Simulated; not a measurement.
# Ca3Y: a single-point run

Aim: a sound single-point run of Ca3Y. The structure is shown as the input types it.

Computed with an electronic-structure code (DFT PBE, scalar-relativistic, plane waves, PAW; settings changed (as first typed), unless a step's input says otherwise).

13 further runs of the same task are left out: 5 that didn't finish, 8 set aside as unsound or not needed. Runs told in other sessions of the task aren't counted.

**1. The structure to begin with**

It takes space group P6_3/mmc (No. 194, hexagonal). The conventional cell has a = 7.594 Å, b = 7.594 Å, c = 6.248 Å, α = 90.00°, β = 90.00°, γ = 120.00°. Ca (site symmetry mm2) has 8 Ca at 3.71 to 3.88 Å and 4 Y at 3.79 to 3.80 Å in its first shell of neighbours. Y (site symmetry -6m2) is surrounded by 12 Ca at 3.79 to 3.80 Å.

Coordinates:

```
CELL_PARAMETERS angstrom
-7.59375 0.00000 6.24837
3.79687 -6.57638 6.24837
3.79687 6.57638 6.24837
ATOMIC_POSITIONS crystal
Ca 0.07950 0.25000 0.42050
Ca 0.41283 0.58333 0.75384
Ca 0.74616 0.91667 0.08717
Ca 0.75384 0.41283 0.58333
Ca 0.08717 0.74616 0.91667
Ca 0.42050 0.07950 0.25000
Ca 0.91667 0.08717 0.74616
Ca 0.25000 0.42050 0.07950
Ca 0.58333 0.75384 0.41283
Ca 0.92050 0.75000 0.57950
Ca 0.25384 0.08333 0.91283
Ca 0.58717 0.41667 0.24616
Ca 0.24616 0.58717 0.41667
Ca 0.57950 0.92050 0.75000
Ca 0.91283 0.25384 0.08333
Ca 0.08333 0.91283 0.25384
Ca 0.41667 0.24616 0.58717
Ca 0.75000 0.57950 0.92050
Y 0.75000 0.08333 0.41667
Y 0.08333 0.41667 0.75000
Y 0.41667 0.75000 0.08333
Y 0.25000 0.91667 0.58333
Y 0.58333 0.25000 0.91667
Y 0.91667 0.58333 0.25000
```

**2. Running it**

Input file input.yaml:

```yaml
crystal:
  lattice:
    - [-7.593747865, 0.0, 6.2483697853]
    - [3.7968739325, -6.576378561, 6.2483697853]
    - [3.7968739325, 6.576378561, 6.2483697853]
  atoms:
    - { symbol: Ca, position: [0.0794970555, 0.25, 0.4205029445] }
    - { symbol: Ca, position: [0.4128303889, 0.5833333333, 0.7538362778] }
    - { symbol: Ca, position: [0.7461637222, 0.9166666667, 0.0871696111] }
    - { symbol: Ca, position: [0.7538362778, 0.4128303889, 0.5833333333] }
    - { symbol: Ca, position: [0.0871696111, 0.7461637222, 0.9166666667] }
    - { symbol: Ca, position: [0.4205029445, 0.0794970555, 0.25] }
    - { symbol: Ca, position: [0.9166666667, 0.0871696111, 0.7461637222] }
    - { symbol: Ca, position: [0.25, 0.4205029445, 0.0794970555] }
    - { symbol: Ca, position: [0.5833333333, 0.7538362778, 0.4128303889] }
    - { symbol: Ca, position: [0.9205029445, 0.75, 0.5794970555] }
    - { symbol: Ca, position: [0.2538362778, 0.0833333333, 0.9128303889] }
    - { symbol: Ca, position: [0.5871696111, 0.4166666667, 0.2461637222] }
    - { symbol: Ca, position: [0.2461637222, 0.5871696111, 0.4166666667] }
    - { symbol: Ca, position: [0.5794970555, 0.9205029445, 0.75] }
    - { symbol: Ca, position: [0.9128303889, 0.2538362778, 0.0833333333] }
    - { symbol: Ca, position: [0.0833333333, 0.9128303889, 0.2538362778] }
    - { symbol: Ca, position: [0.4166666667, 0.2461637222, 0.5871696111] }
    - { symbol: Ca, position: [0.75, 0.5794970555, 0.9205029445] }
    - { symbol: "Y", position: [0.75, 0.0833333333, 0.4166666667] }
    - { symbol: "Y", position: [0.0833333333, 0.4166666667, 0.75] }
    - { symbol: "Y", position: [0.4166666667, 0.75, 0.0833333333] }
    - { symbol: "Y", position: [0.25, 0.9166666667, 0.5833333333] }
    - { symbol: "Y", position: [0.5833333333, 0.25, 0.9166666667] }
    - { symbol: "Y", position: [0.9166666667, 0.5833333333, 0.25] }
basis:
  ecutwfc: 420
kpoints:
  mp_grid: { grid: [3, 3, 3] }
hamiltonian:
  xc: pbe
scf:
  occupations: { method: gaussian, width: 0.05 }
  max_iter: 2
output:
  forces: true
  eigenvalues: true
  stress: true
```

On the command line:

```sh
$ dft run input.yaml --threads 8 --pin off --max-ram 14336MiB --backend cpu --events-out ev --progress --plain --runs-dir out
```

**Question.** How will this run end, and is anything wrong with its input?

No self-consistency after 2 cycles. The density residual dr2 fell from 0.168 to 0.074 eV (threshold 1.0e-7) and was still falling. Its numbers are not properties of the system.

In the input, scf.max_iter is 2. The limit on iterations ended the loop before it was done.

What to do: delete scf.max_iter (the default then holds).

Timing: of two timed runs behind this (inputs of 24 atoms; 1 unconverged or failed), the shorter lasted 7.8 s of wall time and the longer 8.9 s, on 8 threads of Arm Neoverse V2. The hosts were shared with other jobs. The program was a development build.
